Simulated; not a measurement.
# ErC2: what a guessed cell relaxes into, part 2 of 3

Where does this trial cell of ErC2 go when cell and atoms are let free?

DFT PBE, scalar-relativistic, plane waves, PAW; 4f electrons in the core of a trivalent norm-conserving potential.

**3. Rough relaxation on the coarse mesh**

File input.yaml:

```yaml
crystal:
  lattice:
    - [0.0, 3.68975044, 3.68975044]
    - [3.68975044, 0.0, 3.68975044]
    - [3.68975044, 3.68975044, 0.0]
  atoms:
    - { symbol: Er, position: [0.0, 0.0, 0.0] }
    - { symbol: Er, position: [0.25, 0.25, 0.25] }
    - { symbol: C, position: [0.625, 0.625, 0.625] }
    - { symbol: C, position: [0.125, 0.625, 0.625] }
    - { symbol: C, position: [0.625, 0.625, 0.125] }
    - { symbol: C, position: [0.625, 0.125, 0.625] }
basis:
  ecutwfc: 770
kpoints:
  mp_grid: { grid: [4, 4, 4] }
hamiltonian:
  xc: pbe
  pseudopotentials:
    kind: paw
    paw: { Er: "pseudopotentials/pbe/nc/lanthanide_3plus/Er.nc.paw" }
scf:
  occupations: { method: gaussian, width: 0.1 }
  lower_state_search: "off"
output:
  forces: true
  stress: true
  eigenvalues: true
relax:
  adjacent_minimum: "off"
  f_tol: 0.04
  max_steps: 70
  cell: { stress_tol: 0.4 }
```

The run is started by

```
dft run input.yaml --threads 1 --pin off --max-ram 2560MiB --backend cpu --events-out ev --progress --plain --runs-dir out
```

Standard output:

```text
Warning: RAYON_NUM_THREADS=1 ignored (pool sized by the plan → 1); use --threads N
Er: read from a norm-conserving record beside PAW files; such a site has no one-centre terms, and under a hybrid no exact exchange with its core (scaled_semilocal), whatever hamiltonian.pseudopotentials.frozen_core_exchange says
Engine: dft, aarch64-unknown-linux-gnu
Pseudopotentials: kind: paw
Pseudopotential: Er, nc, valence charge 11, recommended cutoff 761.918815 eV (normal), <dir>
Pseudopotential: C, paw, valence charge 4, recommended cutoff 420 eV (normal), C.paw
Functional definition: PBE
  parameter kappa = 0.804
  parameter beta = 0.06672455060314922
  exchange = pbe_x(kappa = kappa, mu = beta*pi^2/3)
  correlation = pbe_c(beta = beta)
Crystal: 6 atoms, lattice volume = 100.466 Å³
Basis set: ecut = 770 eV, 4909 PW (Γ), exchange–correlation on 96×96×96 points (8 copies of the dense FFT grid, shifted against one another)
Bands: 25, of which v1, the nominal top of the filled ones, is band 19 counted from 1 (18 counted from 0)
Symmetry: 48 space group operations
Space group: Fd-3m (ITA 227), of the structure as read, at distance tolerance 4.6e-5 Å
k-points: 8 of 64
Non-local potential: Er, projectors of the file, l = 0: 2, l = 1: 2, l = 2: 2, l = 3: 1
Non-local potential: C, projectors of the file, l = 0: 2, l = 1: 2, l = 2: 1
PAW form: soft (Blöchl's): semilocal exchange-correlation on the pseudo side does not see the compensation charge
PAW one-centre angular grid: C, 110 points (default); XC on 64 Gauss nodes
Initial density: superposition of atomic densities (chi_scale 0.1, normalization cell, long waves kept (reshape's long-wave potential 0.00 eV rms))
Initial wavefunctions: pseudopotential atomic-orbital guess
Functional: x = pbe(κ = 0.804, μ = 0.2195149727645171), c = pbe(β = 0.06672455060314922)
SCF iter   1: F=—  HF=-3446.755534 eV  |F-HF|=—  |Δ(HF+E_count)|=         —  Δρ=4.81e-2  dr2=3.35e0  ethr=3.10e-3  ⟨swp⟩=5.5  Hψ=867  notcnv=0
preconditioner: auto → none  [insulator: Δε(μ)=0.218 eV  Ē_g=5.827 eV  σ=0.100 eV  W_gap=0.73  n_scr=14 (ndim 8)  ℏωp=17.4 eV  f_vac=0.000  D(μ)=2.80/eV (n_scr^D=14)  ε∞_Penn≈9.9]
SCF iter   2: F=—  HF=-3446.538355 eV  |F-HF|=—  |Δ(HF+E_count)|=   2.17e-1  Δρ=2.50e-2  dr2=1.71e0  ethr=3.10e-3  ⟨swp⟩=3.4  Hψ=427  notcnv=0  defer=9
SCF iter   3: F=—  HF=-3446.196753 eV  |F-HF|=—  |Δ(HF+E_count)|=   3.42e-1  Δρ=1.17e-2  dr2=9.67e-2  ethr=3.10e-3  ⟨swp⟩=3.1  Hψ=347  notcnv=0  defer=10
SCF iter   4: F=—  HF=-3446.199440 eV  |F-HF|=—  |Δ(HF+E_count)|=   2.69e-3  Δρ=3.86e-3  dr2=5.00e-2  ethr=2.55e-4  ⟨swp⟩=3.6  Hψ=408  notcnv=0  defer=13
SCF iter   5: F=—  HF=-3446.189475 eV  |F-HF|=—  |Δ(HF+E_count)|=   9.97e-3  Δρ=5.50e-4  dr2=7.07e-4  ethr=1.31e-4  ⟨swp⟩=2.0  Hψ=240  notcnv=0  defer=13
SCF iter   6: F=—  HF=-3446.189374 eV  |F-HF|=—  |Δ(HF+E_count)|=   1.01e-4  Δρ=9.38e-5  dr2=3.90e-6  ethr=1.86e-6  ⟨swp⟩=2.5  Hψ=355  notcnv=0  defer=13
SCF iter   7: F=—  HF=-3446.189293 eV  |F-HF|=—  |Δ(HF+E_count)|=   8.06e-5  Δρ=4.36e-5  dr2=2.57e-6  ethr=1.03e-8  ⟨swp⟩=2.1  Hψ=351  notcnv=0  defer=13
SCF iter   8: F=-3446.189292 eV  HF=-3446.189292 eV  |F-HF|=3.51e-9  |Δ(HF+E_count)|=   8.14e-7  Δρ=2.13e-6  dr2=4.82e-9  ethr=2.63e-10  ⟨swp⟩=10.8  Hψ=1213  notcnv=0
SCF 1 converged in 8 iterations: F = -3446.189292 eV  dr2 = 4.82e-9
relax step   1: F+E_penalty+E_count = -3446.18929227 eV  Δ(F+E_penalty+E_count) = +0.000e0 eV  max|allowed force component| = 2.698e-17 eV/Å  Δτ_max = 0.0000 Å  P = -24.431 GPa  Ω = 100.466 Å³  (8 SCF iters, dr2 threshold 1.00e-7 eV, accepted)
Crystal: 6 atoms, lattice volume = 86.478 Å³
Basis set: ecut = 770 eV, 4279 PW (Γ), exchange–correlation on 96×96×96 points (8 copies of the dense FFT grid, shifted against one another)
Initial density: handed on by an earlier stage of this run
Initial wavefunctions: those handed on with the density
iter 1 solved again at ethr=3.05e-4 eV; its pass at ethr=3.10e-3 eV (dr2=1.16e-1 eV) is discarded
SCF iter   1: F=—  HF=-3448.216184 eV  |F-HF|=—  |Δ(HF+E_count)|=         —  Δρ=8.21e-3  dr2=1.16e-1  ethr=3.05e-4  ⟨swp⟩=1.0  Hψ=1306  notcnv=0
preconditioner: auto → none  [insulator: Δε(μ)=0.383 eV  Ē_g=6.550 eV  σ=0.100 eV  W_gap=0.61  n_scr=14 (ndim 8)  ℏωp=18.7 eV  f_vac=0.000  D(μ)=4.58/eV (n_scr^D=50)  ε∞_Penn≈9.2]
SCF iter   2: F=—  HF=-3448.197146 eV  |F-HF|=—  |Δ(HF+E_count)|=   1.90e-2  Δρ=5.49e-3  dr2=4.46e-2  ethr=3.05e-4  ⟨swp⟩=2.8  Hψ=339  notcnv=0
SCF iter   3: F=—  HF=-3448.188660 eV  |F-HF|=—  |Δ(HF+E_count)|=   8.49e-3  Δρ=1.87e-3  dr2=2.17e-3  ethr=1.17e-4  ⟨swp⟩=2.0  Hψ=262  notcnv=0
SCF iter   4: F=—  HF=-3448.188482 eV  |F-HF|=—  |Δ(HF+E_count)|=   1.78e-4  Δρ=2.95e-4  dr2=4.27e-5  ethr=5.71e-6  ⟨swp⟩=2.0  Hψ=288  notcnv=0
SCF iter   5: F=—  HF=-3448.188429 eV  |F-HF|=—  |Δ(HF+E_count)|=   5.34e-5  Δρ=8.45e-5  dr2=1.26e-5  ethr=1.12e-7  ⟨swp⟩=2.8  Hψ=366  notcnv=0
SCF iter   6: F=-3448.188426 eV  HF=-3448.188427 eV  |F-HF|=4.98e-7  |Δ(HF+E_count)|=   1.85e-6  Δρ=1.72e-5  dr2=5.82e-7  ethr=1.58e-9  ⟨swp⟩=6.5  Hψ=1097  notcnv=0
SCF 2 converged in 6 iterations: F = -3448.188426 eV  dr2 = 5.82e-7
relax step   2: F+E_penalty+E_count = -3448.18842638 eV  Δ(F+E_penalty+E_count) = -1.999e0 eV  max|allowed force component| = 6.476e-17 eV/Å  Δτ_max = 0.0000 Å  P = -20.532 GPa  Ω = 86.478 Å³  energy of the carried Pulay correction = +3.069e-4 eV  (6 SCF iters, dr2 threshold 6.00e-7 eV, accepted)
Crystal: 6 atoms, lattice volume = 73.852 Å³
Basis set: ecut = 770 eV, 3647 PW (Γ), exchange–correlation on 96×96×96 points (8 copies of the dense FFT grid, shifted against one another)
iter 1 solved again at ethr=3.03e-4 eV; its pass at ethr=3.10e-3 eV (dr2=1.15e-1 eV) is discarded
SCF iter   1: F=—  HF=-3449.509331 eV  |F-HF|=—  |Δ(HF+E_count)|=         —  Δρ=9.68e-3  dr2=1.15e-1  ethr=3.03e-4  ⟨swp⟩=1.1  Hψ=1315  notcnv=0
preconditioner: auto → Kerker (q_TF=auto, 2.442 Å⁻¹)  [metal: Δε(μ)=0.105 eV  Ē_g=7.258 eV  σ=0.100 eV  W_gap=0.48  n_scr=14 (ndim 8)  ℏωp=20.3 eV  f_vac=0.000  D(μ)=3.13/eV (n_scr^D=26)]
SCF iter   2: F=—  HF=-3449.488422 eV  |F-HF|=—  |Δ(HF+E_count)|=   2.09e-2  Δρ=5.65e-3  dr2=3.40e-2  ethr=3.03e-4  ⟨swp⟩=1.1  Hψ=201  notcnv=0
preconditioner: auto → none  [insulator: Δε(μ)=0.122 eV  Ē_g=7.286 eV  σ=0.100 eV  W_gap=0.55  n_scr=14 (ndim 8)  ℏωp=20.3 eV  f_vac=0.000  D(μ)=2.92/eV (n_scr^D=26)  ε∞_Penn≈8.7]
SCF iter   3: F=—  HF=-3449.478856 eV  |F-HF|=—  |Δ(HF+E_count)|=   9.57e-3  Δρ=1.44e-3  dr2=3.63e-3  ethr=8.95e-5  ⟨swp⟩=2.1  Hψ=282  notcnv=0
SCF iter   4: F=—  HF=-3449.478066 eV  |F-HF|=—  |Δ(HF+E_count)|=   7.91e-4  Δρ=3.73e-4  dr2=4.98e-5  ethr=9.55e-6  ⟨swp⟩=2.1  Hψ=272  notcnv=0
SCF iter   5: F=—  HF=-3449.478018 eV  |F-HF|=—  |Δ(HF+E_count)|=   4.77e-5  Δρ=4.16e-5  dr2=5.69e-7  ethr=1.31e-7  ⟨swp⟩=2.1  Hψ=293  notcnv=0
SCF iter   6: F=-3449.478018 eV  HF=-3449.478018 eV  |F-HF|=7.58e-10  |Δ(HF+E_count)|=   1.41e-8  Δρ=3.80e-6  dr2=3.62e-9  ethr=1.50e-9  ⟨swp⟩=4.6  Hψ=973  notcnv=0
SCF 3 converged in 6 iterations: F = -3449.478018 eV  dr2 = 3.62e-9
relax step   3: F+E_penalty+E_count = -3449.47801805 eV  Δ(F+E_penalty+E_count) = -1.290e0 eV  max|allowed force component| = 5.551e-17 eV/Å  Δτ_max = 0.0000 Å  P = -11.000 GPa  Ω = 73.852 Å³  energy of the carried Pulay correction = +6.263e-4 eV  (6 SCF iters, dr2 threshold 6.00e-7 eV, accepted)
Crystal: 6 atoms, lattice volume = 63.256 Å³
Basis set: ecut = 770 eV, 3119 PW (Γ), exchange–correlation on 96×96×96 points (8 copies of the dense FFT grid, shifted against one another)
iter 1 solved again at ethr=2.20e-4 eV; its pass at ethr=3.10e-3 eV (dr2=8.34e-2 eV) is discarded
SCF iter   1: F=—  HF=-3449.642559 eV  |F-HF|=—  |Δ(HF+E_count)|=         —  Δρ=9.67e-3  dr2=8.30e-2  ethr=2.20e-4  ⟨swp⟩=1.2  Hψ=1310  notcnv=0
preconditioner: auto → none  [insulator: Δε(μ)=0.196 eV  Ē_g=14.833 eV  σ=0.100 eV  W_gap=0.83  n_scr=14 (ndim 8)  ℏωp=27.2 eV  f_vac=0.000  D(μ)=2.49/eV (n_scr^D=14)  ε∞_Penn≈4.4]
SCF iter   2: F=—  HF=-3449.620810 eV  |F-HF|=—  |Δ(HF+E_count)|=   2.17e-2  Δρ=5.24e-3  dr2=1.68e-2  ethr=2.18e-4  ⟨swp⟩=2.4  Hψ=333  notcnv=0
SCF iter   3: F=—  HF=-3449.617198 eV  |F-HF|=—  |Δ(HF+E_count)|=   3.61e-3  Δρ=1.56e-3  dr2=1.64e-3  ethr=4.43e-5  ⟨swp⟩=2.1  Hψ=285  notcnv=0
SCF iter   4: F=—  HF=-3449.617008 eV  |F-HF|=—  |Δ(HF+E_count)|=   1.90e-4  Δρ=6.86e-4  dr2=2.87e-4  ethr=4.32e-6  ⟨swp⟩=2.1  Hψ=270  notcnv=0
SCF iter   5: F=—  HF=-3449.616927 eV  |F-HF|=—  |Δ(HF+E_count)|=   8.15e-5  Δρ=1.54e-4  dr2=1.16e-5  ethr=7.56e-7  ⟨swp⟩=2.5  Hψ=290  notcnv=0
SCF iter   6: F=-3449.616926 eV  HF=-3449.616926 eV  |F-HF|=3.51e-8  |Δ(HF+E_count)|=   5.27e-7  Δρ=2.21e-5  dr2=1.86e-7  ethr=1.58e-9  ⟨swp⟩=6.2  Hψ=1103  notcnv=0
SCF 4 converged in 6 iterations: F = -3449.616926 eV  dr2 = 1.86e-7
relax step   4: F+E_penalty+E_count = -3449.61692632 eV  Δ(F+E_penalty+E_count) = -1.389e-1 eV  max|allowed force component| = 7.787e-17 eV/Å  Δτ_max = 0.0000 Å  P = +9.288 GPa  Ω = 63.256 Å³  energy of the carried Pulay correction = +9.324e-4 eV  (6 SCF iters, dr2 threshold 6.00e-7 eV, accepted)
Crystal: 6 atoms, lattice volume = 66.984 Å³
Basis set: ecut = 770 eV, 3287 PW (Γ), exchange–correlation on 96×96×96 points (8 copies of the dense FFT grid, shifted against one another)
iter 1 solved again at ethr=3.20e-5 eV; its pass at ethr=3.10e-3 eV (dr2=1.22e-2 eV) is discarded
SCF iter   1: F=—  HF=-3449.729875 eV  |F-HF|=—  |Δ(HF+E_count)|=         —  Δρ=3.43e-3  dr2=1.21e-2  ethr=3.20e-5  ⟨swp⟩=2.0  Hψ=1218  notcnv=0
preconditioner: auto → none  [insulator: Δε(μ)=0.226 eV  Ē_g=14.608 eV  σ=0.100 eV  W_gap=0.87  n_scr=14 (ndim 8)  ℏωp=26.5 eV  f_vac=0.000  D(μ)=1.30/eV (n_scr^D=8)  ε∞_Penn≈4.3]
SCF iter   2: F=—  HF=-3449.727003 eV  |F-HF|=—  |Δ(HF+E_count)|=   2.87e-3  Δρ=2.00e-3  dr2=2.80e-3  ethr=3.19e-5  ⟨swp⟩=2.0  Hψ=283  notcnv=0
SCF iter   3: F=—  HF=-3449.726433 eV  |F-HF|=—  |Δ(HF+E_count)|=   5.70e-4  Δρ=6.37e-4  dr2=2.84e-4  ethr=7.36e-6  ⟨swp⟩=2.0  Hψ=264  notcnv=0
SCF iter   4: F=—  HF=-3449.726342 eV  |F-HF|=—  |Δ(HF+E_count)|=   9.07e-5  Δρ=2.72e-4  dr2=4.70e-5  ethr=7.47e-7  ⟨swp⟩=2.1  Hψ=268  notcnv=0
SCF iter   5: F=—  HF=-3449.726338 eV  |F-HF|=—  |Δ(HF+E_count)|=   4.13e-6  Δρ=5.83e-5  dr2=1.84e-6  ethr=1.24e-7  ⟨swp⟩=2.6  Hψ=295  notcnv=0
SCF iter   6: F=-3449.726338 eV  HF=-3449.726338 eV  |F-HF|=3.23e-9  |Δ(HF+E_count)|=   9.33e-8  Δρ=7.66e-6  dr2=2.54e-8  ethr=1.58e-9  ⟨swp⟩=6.5  Hψ=921  notcnv=0
SCF 5 converged in 6 iterations: F = -3449.726338 eV  dr2 = 2.54e-8
relax step   5: F+E_penalty+E_count = -3449.72633822 eV  Δ(F+E_penalty+E_count) = -1.094e-1 eV  max|allowed force component| = 8.943e-17 eV/Å  Δτ_max = 0.0000 Å  P = +0.441 GPa  Ω = 66.984 Å³  energy of the carried Pulay correction = +8.204e-4 eV  (6 SCF iters, dr2 threshold 6.00e-7 eV, accepted)
Crystal: 6 atoms, lattice volume = 67.198 Å³
iter 1 solved again at ethr=1.40e-7 eV; its pass at ethr=3.10e-3 eV (dr2=5.31e-5 eV) is discarded
SCF iter   1: F=—  HF=-3449.726628 eV  |F-HF|=—  |Δ(HF+E_count)|=         —  Δρ=2.12e-4  dr2=4.12e-5  ethr=1.40e-7  ⟨swp⟩=2.0  Hψ=1152  notcnv=0
preconditioner: auto → none  [insulator: Δε(μ)=0.214 eV  Ē_g=14.595 eV  σ=0.100 eV  W_gap=0.85  n_scr=14 (ndim 8)  ℏωp=26.4 eV  f_vac=0.000  D(μ)=1.36/eV (n_scr^D=8)  ε∞_Penn≈4.3]
SCF iter   2: F=—  HF=-3449.726621 eV  |F-HF|=—  |Δ(HF+E_count)|=   6.56e-6  Δρ=1.15e-4  dr2=8.79e-6  ethr=1.09e-7  ⟨swp⟩=2.0  Hψ=285  notcnv=0
SCF iter   3: F=—  HF=-3449.726619 eV  |F-HF|=—  |Δ(HF+E_count)|=   1.78e-6  Δρ=3.44e-5  dr2=1.08e-6  ethr=2.31e-8  ⟨swp⟩=2.0  Hψ=271  notcnv=0
iter 4 did not close the SCF: its close was put off for the readings that it lacked (scf_convergence_deferred on its scf_iter line)
SCF iter   4: F=-3449.726619 eV  HF=-3449.726619 eV  |F-HF|=8.90e-9  |Δ(HF+E_count)|=   1.94e-7  Δρ=7.76e-6  dr2=2.24e-8  ethr=2.83e-9  ⟨swp⟩=2.0  Hψ=269  notcnv=0
iter 5 did not close the SCF: its close was put off for the readings that it lacked (scf_convergence_deferred on its scf_iter line)
SCF iter   5: F=-3449.726619 eV  HF=-3449.726619 eV  |F-HF|=1.03e-10  |Δ(HF+E_count)|=   1.46e-8  Δρ=8.19e-7  dr2=3.53e-10  ethr=5.89e-11  ⟨swp⟩=2.6  Hψ=354  notcnv=0
SCF iter   6: F=-3449.726619 eV  HF=-3449.726619 eV  |F-HF|=3.18e-12  |Δ(HF+E_count)|=  2.64e-11  Δρ=1.29e-7  dr2=3.10e-12  ethr=1.00e-12  ⟨swp⟩=1.0  Hψ=575  notcnv=0
SCF 6 converged in 6 iterations: F = -3449.726619 eV  dr2 = 3.10e-12
relax step   6: F+E_penalty+E_count = -3449.72661913 eV  Δ(F+E_penalty+E_count) = -2.809e-4 eV  max|allowed force component| = 8.866e-17 eV/Å  Δτ_max = 0.0000 Å  P = -0.010 GPa  Ω = 67.198 Å³  energy of the carried Pulay correction = +8.141e-4 eV  (6 SCF iters, dr2 threshold 4.87e-7 eV, accepted)
Basis set: ecut = 770 eV, 3287 PW (Γ), exchange–correlation on 90×90×90 points (8 copies of the dense FFT grid, shifted against one another)
Initial wavefunctions: pseudopotential atomic-orbital guess (no wavefunctions were taken with the density)
iter 1 solved again at ethr=1.36e-8 eV; its pass at ethr=3.10e-3 eV (dr2=5.16e-6 eV) is discarded
SCF iter   1: F=—  HF=-3449.725880 eV  |F-HF|=—  |Δ(HF+E_count)|=         —  Δρ=9.02e-5  dr2=2.32e-7  ethr=1.36e-8  ⟨swp⟩=3.5  Hψ=1484  notcnv=0
preconditioner: auto → none  [insulator: Δε(μ)=0.214 eV  Ē_g=14.595 eV  σ=0.100 eV  W_gap=0.85  n_scr=14 (ndim 8)  ℏωp=26.4 eV  f_vac=0.000  D(μ)=1.37/eV (n_scr^D=8)  ε∞_Penn≈4.3]
SCF iter   2: F=—  HF=-3449.725941 eV  |F-HF|=—  |Δ(HF+E_count)|=   6.08e-5  Δρ=4.53e-5  dr2=5.82e-8  ethr=6.10e-10  ⟨swp⟩=2.8  Hψ=342  notcnv=0
SCF iter   3: F=—  HF=-3449.725942 eV  |F-HF|=—  |Δ(HF+E_count)|=   1.06e-6  Δρ=2.63e-6  dr2=9.17e-9  ethr=1.53e-10  ⟨swp⟩=2.0  Hψ=337  notcnv=0
iter 4 did not close the SCF: its close was put off for the readings that it lacked (scf_convergence_deferred on its scf_iter line)
SCF iter   4: F=-3449.725942 eV  HF=-3449.725942 eV  |F-HF|=1.06e-10  |Δ(HF+E_count)|=   1.95e-9  Δρ=5.24e-7  dr2=2.95e-11  ethr=2.41e-11  ⟨swp⟩=2.2  Hψ=286  notcnv=0
iter 5 did not close the SCF: its close was put off for the readings that it lacked (scf_convergence_deferred on its scf_iter line)
SCF iter   5: F=-3449.725942 eV  HF=-3449.725942 eV  |F-HF|=3.64e-12  |Δ(HF+E_count)|=  1.04e-10  Δρ=1.07e-7  dr2=1.04e-12  ethr=1.00e-12  ⟨swp⟩=1.8  Hψ=209  notcnv=0
iter 6 did not close the SCF: its close was put off for the readings that it lacked (scf_convergence_deferred on its scf_iter line)
SCF iter   6: F=-3449.725942 eV  HF=-3449.725942 eV  |F-HF|=9.09e-13  |Δ(HF+E_count)|=  3.64e-12  Δρ=1.22e-8  dr2=6.43e-14  ethr=1.00e-12  ⟨swp⟩=1.0  Hψ=200  notcnv=0
iter 7 did not close the SCF: its close was put off for the readings that it lacked (scf_convergence_deferred on its scf_iter line)
SCF iter   7: F=-3449.725942 eV  HF=-3449.725942 eV  |F-HF|=1.36e-12  |Δ(HF+E_count)|=    0.00e0  Δρ=1.87e-9  dr2=6.45e-16  ethr=1.00e-12  ⟨swp⟩=1.0  Hψ=200  notcnv=0
SCF iter   8: F=-3449.725942 eV  HF=-3449.725942 eV  |F-HF|=1.82e-12  |Δ(HF+E_count)|=  9.09e-13  Δρ=2.93e-10  dr2=2.92e-17  ethr=1.00e-12  ⟨swp⟩=1.4  Hψ=435  notcnv=0
SCF 7 converged in 8 iterations: F = -3449.725942 eV  dr2 = 2.92e-17
relax step   7: F+E_penalty+E_count = -3449.72594199 eV  Δ(F+E_penalty+E_count) = +6.771e-4 eV  max|allowed force component| = 9.792e-17 eV/Å  Δτ_max = 0.0000 Å  P = -0.010 GPa  Ω = 67.198 Å³  stress off target by 9.63e-3 GPa  SCF on the basis re-selected at this cell (its energy is not comparable with the rows above)  (8 SCF iters)
basis re-selected at this cell: Δ(F+E_penalty+E_count) = +6.771e-4 eV, ΔP = -0.000 GPa vs the last step (what re-selecting the basis moved, of the pressure what is left beyond the Pulay correction that the steps carried, after the strain that the cell walked since its last selection, with what the two solves' SCF thresholds leave and, on support functions, any second-order correction that the steps lacked; it is no measure of the basis error at this ecutwfc). The dense FFT grid was sized anew with the basis: this SCF ran on 45×45×45 points, the steps before it on 48×48×48, so part of this shift can come from that change (see relax.cell in the input reference). This SCF's stress stands 9.63e-3 GPa from its target on what of the cell is left free (relax.cell.stress_tol is 4.00e-1 GPa) and its largest allowed force component is 9.79e-17 eV/Å (relax.f_tol is 4.00e-2 eV/Å): within both
SCF converged after 8 iterations
Free energy (F): -3449.725942 eV
Harris-Foulkes:  -3449.725942 eV  (|F-HF|=1.82e-12)
Internal energy: -3449.719105 eV  (E = F + TS)
E sigma→0 (E₀):  -3449.722524 eV
Entropy (-TS):   -0.006837 eV (-1.139 meV/atom)
Fermi energy:    13.882709 eV
--- Per-component energies (eV) ---
  E_band       = -85.108197
  E_kinetic    = 939.516267
  E_local      = -983.032376  (includes V_loc(G=0)·N_el)
  E_nonlocal   = 99.412942
  E_hartree    = 265.409964
  E_xc         = -818.859955
  E_vxc        = -652.984809  (∫ρ·V_xc dr)
  E_paw        = -390.782220  (= ΣΔE_a)
  E_vpaw       = -18.840150  (= ΣTr[D̂ρ^β])
  E_aug_tail   = 0.000001  (compensation charges beyond the density's cutoff)
  E_ewald      = -2561.383727
  E_smearing   = -0.006837  (= −TS)
  E_closure    = -0.000000  (closes the sum)
  Σ components = -3449.725942   (vs F -3449.725942, Δ=0.00e0)
--- Forces (eV/Å), atoms counted from 1 ---
  atom   1  Er     0.00000000     0.00000000     0.00000000
  atom   2  Er    -0.00000000    -0.00000000    -0.00000000
  atom   3  C      0.00000000     0.00000000     0.00000000
  atom   4  C     -0.00000000    -0.00000000     0.00000000
  atom   5  C      0.00000000     0.00000000    -0.00000000
  atom   6  C     -0.00000000     0.00000000    -0.00000000
  max |Σ_I F_I| component: 4.16e-17 eV/Å
--- Stress (GPa, compression-positive) ---
       -0.009632       0.000000       0.000000
        0.000000      -0.009632       0.000000
        0.000000       0.000000      -0.009632
  P = ⅓ Tr σ = -0.0096 GPa (-0.096 kbar)
--- Band table (eV; the first three rows and the last of 8) ---
  k-point 0: bands = ["-36.8319", "-36.3960", "-11.1548", "-11.1548", "-11.1548", "-10.1309", "-10.1309", "-10.1309", "-0.4298", "6.3790", "6.3790", "6.3790", "7.5872", "9.1929", "9.1929", "9.4701", "9.4701", "9.4701", "17.0367", "17.0367", "17.0367", "17.2175", "17.8427", "17.8427", "17.8427"]
  k-point 1: bands = ["-36.7871", "-36.4426", "-11.2395", "-11.2395", "-11.2173", "-10.1219", "-10.0397", "-10.0397", "0.2375", "4.3608", "5.8915", "5.8915", "8.4362", "9.7313", "9.7313", "10.6267", "10.6267", "10.7741", "15.3278", "15.3278", "16.4075", "17.9050", "17.9760", "18.0194", "18.0194"]
  k-point 2: bands = ["-36.7246", "-36.5068", "-11.3125", "-11.3125", "-11.2956", "-10.0862", "-9.9604", "-9.9604", "1.3255", "2.7228", "5.5896", "5.5896", "8.4792", "10.1049", "10.1049", "12.7055", "12.7055", "13.3852", "13.3852", "14.3566", "14.4417", "15.1983", "17.9691", "18.0974", "18.0974"]
  k-point 7: bands = ["-36.6163", "-36.6163", "-11.4999", "-11.4999", "-10.6710", "-10.6710", "-9.8013", "-9.8013", "2.0291", "2.0291", "5.4819", "5.4819", "10.1876", "10.1876", "10.8547", "10.8547", "13.2336", "13.2336", "13.6974", "13.6974", "15.3293", "15.3293", "16.9855", "16.9855", "17.2559"]
--- Relaxed structure (6 steps of the walk, 6 accepted, 1 SCFs on fresh bases) ---
  F+E_penalty+E_count = -3449.72594199 eV   max|allowed force component| = 9.792e-17 eV/Å   (the final SCF, on the basis selected at the relaxed cell)
  cell:  # Å, volume = 67.1979 Å³
    - [1.3184275661409678e-33, 3.2268240740936105, 3.2268240740936105]
    - [3.2268240740936105, 9.649360261003685e-34, 3.2268240740936105]
    - [3.2268240740936105, 3.2268240740936105, 8.248133478249736e-34]
  atoms:
    - { symbol: Er, position: [-6.585833062781657e-35, 3.3449801877667458e-34, 1.3898815723927524e-34] }
    - { symbol: Er, position: [0.25, 0.25, 0.25] }
    - { symbol: C, position: [0.6250000000000001, 0.6250000000000001, 0.6250000000000001] }
    - { symbol: C, position: [0.12499999999999989, 0.6250000000000001, 0.625] }
    - { symbol: C, position: [0.6250000000000001, 0.6250000000000001, 0.12499999999999989] }
    - { symbol: C, position: [0.6250000000000001, 0.12499999999999989, 0.625] }
```

Wall time 17 s (1 thread of Arm Neoverse V2, shared host); peak memory 0.4 GiB.

Relaxation path:

```csv
step,energy from step 1 (eV/cell),largest force component (eV/Å),pressure (GPa),volume (Å³)
1,0.0000,0.0000,-24.43,100.47
2,-1.9991,0.0000,-20.53,86.48
3,-3.2887,0.0000,-11.00,73.85
4,-3.4276,0.0000,9.29,63.26
5,-3.5370,0.0000,0.44,66.98
6,-3.5373,0.0000,-0.01,67.20
7,-3.5367,0.0000,-0.01,67.20
```

Step 1 is the start. Step 7 repeats the geometry before it on a plane-wave basis chosen anew for that cell, so its energy need not be comparable with the rows above.

Lengths and angles in the start's conventional setting:

|  | before | after | change |
| --- | --- | --- | --- |
| a (Å) | 7.380 | 6.454 | -12.5 % |
| b (Å) | 7.380 | 6.454 | -12.5 % |
| c (Å) | 7.380 | 6.454 | -12.5 % |
| volume (Å³/atom) | 16.74 | 11.20 | -33.1 % |
| shortest distance (Å) | 2.609 | 2.282 | -12.5 % |
| space group (0.01 Å) | Fd-3m | Fd-3m | same |

The run keeps the 48 symmetry operations of the start, so it could not have lowered the symmetry.

(Continued in part 3 of 3.)
